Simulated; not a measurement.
Task: vertical energies of changing the electron count of C2H3FI2, SMILES FC(I)CI, with the Python package of the program (0.2.0). Give the script and its output. Level of theory (for the species named): PBE, def2-SVPD basis, multiplicity 1, D3BJ dispersion.

```xyz
8

F    -0.5873   -0.3500    1.6027
C     0.3325   -0.0713    0.6640
I     1.6404   -1.7213    0.7219
C    -0.2346    0.0642   -0.7156
I    -1.4487    1.8673   -0.8807
H     0.8557    0.8661    0.9539
H     0.4764    0.0631   -1.4989
H    -0.9423   -0.7751   -0.9030
```

The script, `ip_c2h3fi2.py`:
```python
import dft as az


def total_energy(molecule, charge=0, unpaired=0):
    calc = (
        molecule.calculation()
        .basis(gaussian="def2-SVPD")
        .functional("pbe", dispersion="d3bj")
        .accuracy("medium")
    )
    if charge:
        calc = calc.charge(charge)
    if unpaired:
        calc = calc.spin("collinear", total=unpaired)
    report = calc.run(threads=1, backend="cpu").report
    if report["published_state_doubts"]:
        print("  doubts:", report["published_state_doubts"])
    return report["free_energy_ev"]

GEOMETRY = """
F    -0.58730   -0.35000    1.60270
C     0.33250   -0.07130    0.66400
I     1.64040   -1.72130    0.72190
C    -0.23460    0.06420   -0.71560
I    -1.44870    1.86730   -0.88070
H     0.85570    0.86610    0.95390
H     0.47640    0.06310   -1.49890
H    -0.94230   -0.77510   -0.90300
"""

geometry = az.Crystal.molecule()
for line in GEOMETRY.strip().splitlines():
    symbol, *xyz = line.split()
    geometry = geometry.atom(symbol, [float(v) for v in xyz])

parent = total_energy(geometry, 0, 0)
cation = total_energy(geometry, 1, 1)
print(f"E(N)   = {parent:.5f} eV")
print(f"E(N-1) = {cation:.5f} eV  (1 unpaired)")
print(f"vertical ionisation energy {cation - parent:.3f} eV")
anion = total_energy(geometry, -1, 1)
print(f"E(N+1) = {anion:.5f} eV  (1 unpaired)")
print(f"vertical electron affinity {parent - anion:.3f} eV" + ("" if anion < parent else " (unbound in this basis)"))
print(f"fundamental gap IP - EA = {cation + anion - 2 * parent:.3f} eV")
```

```console
$ python ip_c2h3fi2.py
E(N)   = -21032.10054 eV
E(N-1) = -21023.00771 eV  (1 unpaired)
vertical ionisation energy 9.093 eV
E(N+1) = -21032.56062 eV  (1 unpaired)
vertical electron affinity 0.460 eV
fundamental gap IP - EA = 8.633 eV
```

At this unrelaxed geometry removing an electron costs 9.09 eV and adding one releases 0.46 eV.

Reading the output:
- These settings explore the input space; basis and method may be short of convergence.
- The geometry is a force-field or estimated start, not a minimum of this method, and the basis set is short of its limit. All parts are taken at fixed geometry, without zero-point energy. At an unrelaxed start these energies can be a whole eV from those at the minimum, and a small affinity can change sign.
- def2 sets replace the cores of elements past krypton by effective core potentials.
- Wall time of the script: 110 s on 1 thread of Arm Neoverse V2, on a shared host, peak memory 0.56 GiB.
